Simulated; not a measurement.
# NiMoIrPdW: the effect of Hubbard term

Crystal: NiMoIrPdW.

```
Ni Mo Pd Ir W
1.0
     2.76078    0.00000    0.00000
    -1.38039    2.39090    0.00000
     0.00000    0.00000   11.34051
Ni Mo Pd Ir W
1 1 1 1 1
Cartesian
  0.0000 0.0000 8.0423
  1.3804 0.7970 3.3369
  1.3804 0.7970 10.1952
  0.0000 0.0000 1.2025
  1.3804 0.7970 6.0015
```

The cell was built by a generator and needn't be a form met in nature.

Alike in all runs:

```yaml
Program: an electronic-structure code
Task: projected density of states
Functional: PBE
Potentials_or_basis: built-in PAW
Cutoff: "420 eV (not typed: the program's choice for these potentials)"
k_mesh: 11 × 11 × 3
Occupations: fermi-dirac, width 0.05 eV
Spin: collinear spin, ferromagnetic start
Starting_moments: "[1.0, 1.0, 0.0, 0.6, 0.0] μB"
Hubbard_projectors: ortho-atomic (the default)
Double_counting: fll (the default)
```

```tsv
Hubbard term	pressure (GPa)	moment (μB)	largest force (eV/Å)
Ir d U = 2 eV, Mo d U = 2 eV, Ni d U = 2 eV, Pd d U = 2 eV, W d U = 2 eV	?	?	?
Ir d U = 4 eV, Mo d U = 4 eV, Ni d U = 4 eV, Pd d U = 4 eV, W d U = 4 eV	6.6	1.14	1.02
Ir d U = 8 eV, Mo d U = 8 eV, Ni d U = 8 eV, Pd d U = 8 eV, W d U = 8 eV	56.2	2.91	3.64
```

What does the run with Hubbard term Ir d U = 2 eV, Mo d U = 2 eV, Ni d U = 2 eV, Pd d U = 2 eV, W d U = 2 eV give?

Pressure 0.8 GPa; moment 0.21 μB; largest force 0.48 eV/Å.

Caveats: the magnetic or orbital state may not be the lowest; the U is typed as a test and isn't derived for this compound; forces of over 1 eV/Å show positions far from the minimum, so gaps and moduli don't describe the material at rest (some runs); the starting moments weren't kept (some runs); the pressure on the cell as given is tens of GPa (some runs).

Run times: 3 timed runs behind this (inputs of 5 atoms) needed 15 s to 3.3 min of wall time each, on 8 threads of AMD EPYC 9R45 (Zen 5). Launch command: `dft run input.yaml --threads 8 --pin off --max-ram 20480MiB --backend cpu --events-out ev --progress --plain --runs-dir out`. The hosts were shared with other jobs. The program was a development build.
